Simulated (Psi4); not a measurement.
# SnH2F2 (SMILES [F][SnH2][F]) at M06-2X/def2-TZVP (core potential, sweep point 3), part 2 of 2

Psi4 1.11. The steps go on from the part before.

### 3 The triplet at the same level

The input, f2h2sn.py:

```python
import psi4

psi4.set_memory('1600 MB')
psi4.set_num_threads(1)
psi4.core.set_output_file('psi4.out', False)

mol = psi4.geometry("""
0 3
F     -0.64912092    -0.67330942     3.29076907
Sn     0.24358570    -0.13832795    -0.16289439
F     -2.32663080     2.09891881    -1.34624089
H     -0.16516206    -2.92359529    -1.68015550
H      2.99181440     1.49685206    -0.17952398
units bohr
symmetry c1
""")

options = {'basis': 'def2-TZVP', 'reference': 'uks', 'puream': True, 'scf_type': 'pk', 'dft_radial_points': 99, 'dft_spherical_points': 590, 'maxiter': 100}
psi4.set_options(options)

e_tot = psi4.energy('m06-2x', molecule=mol)
print(f'm06-2x energy: {e_tot:.10f} Eh')
```

On the command line:

```sh
$ python f2h2sn.py
```

psi4.out:

```text
=> Loading Basis Set <=

    Name: DEF2-TZVP
    Role: ORBITAL
    Keyword: BASIS

    !!!  WARNING: ECP capability is in beta. Please check occupations closely.  !!!

         ---------------------------------------------------------
                                   SCF
                              UKS Reference
                        1 Threads,   1525 MiB Core
         ---------------------------------------------------------

  ==> Geometry <==

    Molecular point group: c1
    Full point group: C1

    Geometry (in Bohr), charge = 0, multiplicity = 3:

       Center              X                  Y                   Z               Mass
    ------------   -----------------  -----------------  -----------------  -----------------
         F           -0.496043656848    -0.729968195138     3.193609103607    18.998403162730
         SN           0.396662963152    -0.194986725138    -0.260054356393   119.902201630000
         F           -2.173553536848     2.042260034862    -1.443400856393    18.998403162730
         H           -0.012084796848    -2.980254065138    -1.777315466393     1.007825032230
         H            3.144891663152     1.440193284862    -0.276683946393     1.007825032230

  Running in c1 symmetry.

  Rotational constants: A =      0.35630  B =      0.18813  C =      0.13175 [cm^-1]
  Rotational constants: A =  10681.54837  B =   5640.01000  C =   3949.61964 [MHz]
  Nuclear repulsion =  144.609737176078340

  Charge       = 0
  Multiplicity = 3
  Electrons    = 42
  Nalpha       = 22
  Nbeta        = 20

  ==> Algorithm <==

  SCF Algorithm Type is PK.
  DIIS enabled.
  MOM disabled.
  Fractional occupation disabled.
  Guess Type is SAD.
  Energy threshold   = 1.00e-06
  Density threshold  = 1.00e-06
  Integral threshold = 1.00e-12

  ==> Primary Basis <==

  Basis Set: DEF2-TZVP
    Blend: DEF2-TZVP
    Number of shells: 46
    Number of basis functions: 124
    Number of Cartesian functions: 143
    Spherical Harmonics?: true
    Max angular momentum: 3

  Core potential: DEF2-TZVP
    Number of shells: 4
    Number of ECP primitives: 18
    Number of ECP core electrons: 28
    Max angular momentum: 3

  ==> DFT Potential <==

   => LibXC <=

    Version 7.1.2

   => Composite Functional: M06-2X <=

    Deriv               =              1
    GGA                 =           TRUE
    Meta                =           TRUE

    Exchange Hybrid     =           TRUE
    MP2 Hybrid          =          FALSE

   => Exchange Functionals <=

    1.0000   XC_HYB_MGGA_X_M06_2X

   => Exact (HF) Exchange <=

    0.5400               HF

   => Correlation Functionals <=

    1.0000   XC_MGGA_C_M06_2X

   => LibXC Density Thresholds  <==

    XC_MGGA_C_M06_2X:  1.00E-12
    XC_HYB_MGGA_X_M06_2X:  1.00E-15

   => Molecular Quadrature <=

    Radial Scheme          =       TREUTLER
    Pruning Scheme         =           NONE
    Nuclear Scheme         =       TREUTLER

    Blocking Scheme        =         OCTREE
    BS radius alpha        =              1
    Pruning alpha          =              1
    Radial Points          =             99
    Spherical Points       =            590
    Total Points           =         281196
    Total Blocks           =           2081
    Max Points             =            256
    Max Functions          =            121
    Weights Tolerance      =       1.00E-15

  ==> Integral Setup <==

  Using in-core PK algorithm.
   Calculation information:
      Number of atoms:                   5
      Number of AO shells:              46
      Number of primitives:             81
      Number of atomic orbitals:       143
      Number of basis functions:       124

      Integral cutoff                 1.00e-12
      Number of threads:                 1

  Performing in-core PK
  Using 60070250 doubles for integral storage.
  We computed 508423 shell quartets total.
  Whereas there are 584821 unique shell quartets.

  ==> DiskJK: Disk-Based J/K Matrices <==

    J tasked:                  Yes
    K tasked:                  Yes
    wK tasked:                  No
    Memory [MiB]:             1029
    Schwarz Cutoff:          1E-12

  Cached 5.9% of DFT collocation blocks in 0.105 [GiB].

  Minimum eigenvalue in the overlap matrix is 3.8694959931E-03.
  Reciprocal condition number of the overlap matrix is 8.7329651982E-04.
    Using symmetric orthogonalization.

  ==> Pre-Iterations <==

  SCF Guess: Superposition of Atomic Densities via on-the-fly atomic UHF (no occupation information).

 WARNING: Atomic UHF is not converging! Try casting from a smaller basis or call Rob at CCMST.
   -------------------------
    Irrep   Nso     Nmo
   -------------------------
     A        124     124
   -------------------------
    Total     124     124
   -------------------------

  ==> Iterations <==

                        Total Energy        Delta E     RMS |[F,P]|

   @UKS iter SAD:  -413.34912704038760   -4.13349e+02   0.00000e+00
   @UKS iter   1:  -414.70026088995331   -1.35113e+00   6.34333e-03 DIIS/ADIIS
   @UKS iter   2:  -414.33399362399302    3.66267e-01   1.05707e-02 DIIS/ADIIS
   @UKS iter   3:  -414.91058296958289   -5.76589e-01   1.75051e-03 DIIS/ADIIS
   @UKS iter   4:  -414.92624615678449   -1.56632e-02   4.70215e-04 DIIS/ADIIS
   @UKS iter   5:  -414.92827301903156   -2.02686e-03   3.37623e-04 DIIS/ADIIS
   @UKS iter   6:  -414.92966864409402   -1.39563e-03   1.36565e-04 DIIS/ADIIS
   @UKS iter   7:  -414.93083311535179   -1.16447e-03   9.88821e-05 DIIS
   @UKS iter   8:  -414.93228215848126   -1.44904e-03   9.82251e-05 DIIS
   @UKS iter   9:  -414.93291055737052   -6.28399e-04   8.67207e-05 DIIS
   @UKS iter  10:  -414.93422716802570   -1.31661e-03   5.79154e-05 DIIS
   @UKS iter  11:  -414.93459462602709   -3.67458e-04   3.02198e-05 DIIS
   @UKS iter  12:  -414.93456343903648    3.11870e-05   2.39862e-05 DIIS
   @UKS iter  13:  -414.93465626802924   -9.28290e-05   9.74959e-06 DIIS
   @UKS iter  14:  -414.93466059093379   -4.32290e-06   9.38999e-06 DIIS
   @UKS iter  15:  -414.93466306288309   -2.47195e-06   8.88737e-06 DIIS
   @UKS iter  16:  -414.93466588149624   -2.81861e-06   5.63082e-06 DIIS
   @UKS iter  17:  -414.93466775647397   -1.87498e-06   6.95537e-06 DIIS
   @UKS iter  18:  -414.93467647872689   -8.72225e-06   4.46597e-06 DIIS
   @UKS iter  19:  -414.93468323855581   -6.75983e-06   2.26026e-06 DIIS
   @UKS iter  20:  -414.93468460999583   -1.37144e-06   1.14717e-06 DIIS
   @UKS iter  21:  -414.93468512157796   -5.11582e-07   5.74571e-07 DIIS
  Energy and wave function converged.

  ==> Post-Iterations <==

   Electrons on quadrature grid:
      Nalpha   =   22.0000088208 ; deviation = 8.821e-06
      Nbeta    =   20.0000084019 ; deviation = 8.402e-06
      Ntotal   =   42.0000172227 ; deviation = 1.722e-05

   @Spin Contamination Metric:   7.933919980E-03
   @S^2 Expected:                2.000000000E+00
   @S^2 Observed:                2.007933920E+00
   @S   Expected:                1.000000000E+00
   @S   Observed:                1.000000000E+00

    Orbital Energies [Eh]
    ---------------------

    Alpha Occupied:

       1A    -25.212980     2A    -25.212884     3A     -5.378108
       4A     -3.698220     5A     -3.688260     6A     -3.687785
       7A     -1.311489     8A     -1.304515     9A     -1.211742
      10A     -1.205453    11A     -1.204610    12A     -1.195913
      13A     -1.172234    14A     -0.658484    15A     -0.539734
      16A     -0.527730    17A     -0.527183    18A     -0.499918
      19A     -0.490263    20A     -0.487675    21A     -0.477450
      22A     -0.168263

    Alpha Virtual:

      23A     -0.014330    24A     -0.004981    25A      0.069556
      26A      0.096066    27A      0.115936    28A      0.142749
      29A      0.172377    30A      0.193697    31A      0.253122
      32A      0.284304    33A      0.288874    34A      0.332298
      35A      0.364649    36A      0.395359    37A      0.605060
      38A      0.624444    39A      0.647409    40A      0.656549
      41A      0.667197    42A      0.676831    43A      0.678437
      44A      0.692328    45A      0.776768    46A      0.782964
      47A      0.788935    48A      0.814994    49A      0.913174
      50A      0.925185    51A      0.936198    52A      0.989948
      53A      1.034281    54A      1.059777    55A      1.088599
      56A      1.113028    57A      1.151671    58A      1.227106
      59A      1.309852    60A      1.557484    61A      1.648723
      62A      1.656731    63A      1.733505    64A      1.939446
      65A      2.001366    66A      2.032648    67A      2.039685
      68A      2.043471    69A      2.058160    70A      2.095691
      71A      2.182776    72A      2.217259    73A      2.221097
      74A      2.229649    75A      2.385331    76A      2.411412
      77A      2.475694    78A      2.521805    79A      2.526628
      80A      2.529226    81A      2.647831    82A      2.649414
      83A      2.680578    84A      2.723088    85A      3.306199
      86A      3.314069    87A      3.324112    88A      3.361238
      89A      3.391542    90A      3.637242    91A      3.862281
      92A      3.976712    93A      4.038411    94A      6.920549
      95A      6.924574    96A      6.929646    97A      6.935917
      98A      6.936749    99A      6.939418   100A      6.939516
     101A      6.940713   102A      6.946681   103A      6.947313
     104A      6.948327   105A      6.950915   106A      6.968930
     107A      6.972377   108A      8.292906   109A      8.302297
     110A      8.313500   111A      8.328443   112A      8.457519
     113A      8.458930   114A      8.462566   115A      8.488075
     116A      8.706544   117A      8.718550   118A     36.404748
     119A     36.844633   120A     36.852020   121A     36.862184
     122A     56.987035   123A     57.013512   124A    113.097612

    Beta Occupied:

       1A    -25.209835     2A    -25.209722     3A     -5.373711
       4A     -3.693498     5A     -3.685652     6A     -3.685173
       7A     -1.303241     8A     -1.295527     9A     -1.203417
      10A     -1.200905    11A     -1.195970    12A     -1.190642
      13A     -1.165607    14A     -0.606328    15A     -0.517286
      16A     -0.506071    17A     -0.497892    18A     -0.483575
      19A     -0.477786    20A     -0.430342

    Beta Virtual:

      21A     -0.248283    22A     -0.012441    23A     -0.009225
      24A      0.019029    25A      0.060740    26A      0.095478
      27A      0.107264    28A      0.153417    29A      0.168765
      30A      0.184888    31A      0.245684    32A      0.256938
      33A      0.273088    34A      0.299776    35A      0.358219
      36A      0.399771    37A      0.607430    38A      0.630954
      39A      0.662637    40A      0.663872    41A      0.664602
      42A      0.682215    43A      0.683216    44A      0.695094
      45A      0.774579    46A      0.774971    47A      0.795448
      48A      0.818694    49A      0.912728    50A      0.922045
      51A      0.952959    52A      1.000019    53A      1.035282
      54A      1.054676    55A      1.084750    56A      1.117757
      57A      1.150299    58A      1.227902    59A      1.309875
      60A      1.535022    61A      1.621138    62A      1.633152
      63A      1.701327    64A      1.964752    65A      1.998739
      66A      2.034793    67A      2.040737    68A      2.058890
      69A      2.062742    70A      2.139698    71A      2.185522
      72A      2.223927    73A      2.242747    74A      2.253586
      75A      2.380308    76A      2.408784    77A      2.474167
      78A      2.519052    79A      2.533379    80A      2.541590
      81A      2.663630    82A      2.667738    83A      2.678995
      84A      2.725338    85A      3.307733    86A      3.321786
      87A      3.327148    88A      3.368171    89A      3.391361
      90A      3.642856    91A      3.862851    92A      3.983365
      93A      4.045709    94A      6.921137    95A      6.924368
      96A      6.929280    97A      6.937521    98A      6.937786
      99A      6.940797   100A      6.941061   101A      6.941849
     102A      6.946353   103A      6.946750   104A      6.948211
     105A      6.951119   106A      6.966738   107A      6.970121
     108A      8.299041   109A      8.308156   110A      8.319143
     111A      8.334614   112A      8.465275   113A      8.465866
     114A      8.466659   115A      8.491136   116A      8.712012
     117A      8.723777   118A     36.407197   119A     36.845760
     120A     36.854336   121A     36.863503   122A     56.987074
     123A     57.013539   124A    113.091367

    Final Occupation by Irrep:
              A
    DOCC [    20 ]
    SOCC [     2 ]
    NA   [    22 ]
    NB   [    20 ]

  @UKS Final Energy:  -414.93468512157796

   => Energetics <=

    Nuclear Repulsion Energy =            144.6097371760783403
    One-Electron Energy =                -944.5493943897425879
    Two-Electron Energy =                 404.1653604556519213
    DFT Exchange-Correlation Energy =     -19.1603883635655592
    Empirical Dispersion Energy =           0.0000000000000000
    VV10 Nonlocal Energy =                  0.0000000000000000
    Total Energy =                       -414.9346851215779566

  UHF NO Occupations:
  HONO-2 :   20  A 1.9974645
  HONO-1 :   21  A 1.0000000
  HONO-0 :   22  A 1.0000000
  LUNO+0 :   23  A 0.0025355
  LUNO+1 :   24  A 0.0008722
  LUNO+2 :   25  A 0.0001792
  LUNO+3 :   26  A 0.0001426

Computation Completed

Properties will be evaluated at   0.000000,   0.000000,   0.000000 [a0]

Properties computed using the SCF density matrix

 Multipole Moments:

 ------------------------------------------------------------------------------------
     Multipole            Electronic (a.u.)      Nuclear  (a.u.)        Total (a.u.)
 ------------------------------------------------------------------------------------

 L = 1.  Multiply by 2.5417464519 to convert [e a0] to [Debye]
 Dipole X            :         13.1085107          -12.1669827            0.9415280
 Dipole Y            :         -6.4434591            5.9808578           -0.4626012
 Dipole Z            :         -8.5921632            7.9766790           -0.6154842
 Magnitude           :                                                    1.2162630

 ------------------------------------------------------------------------------------

	total time  =         48 seconds =       0.80 minutes
```

Standard output:

```text
m06-2x energy: -414.9346851216 Eh
```

Wall time 49 s (1 thread of Intel Xeon 6975P-C (Granite Rapids), shared host); peak memory 0.8 GiB.

### 4 What came out

This closing draws on all 2 parts.

Level: M06-2X/def2-TZVP (core potential, sweep point 3).

```
                                        quantity          value
                           singlet: total energy  -415.19177 Eh
                          singlet: dipole moment         3.62 D
                            singlet: HOMO energy      -11.24 eV
                            singlet: LUMO energy       -0.22 eV
                          singlet: HOMO–LUMO gap       11.01 eV
                           triplet: total energy  -414.93469 Eh
                          triplet: dipole moment         3.09 D
     triplet: HOMO energy (highest over α and β)       -4.58 eV
                                   triplet: ⟨S²⟩          2.008
vertical energy of the triplet above the singlet       6.996 eV
```

**Reading.** At this shape the triplet lies 7.00 eV (675 kJ/mol) above the singlet.
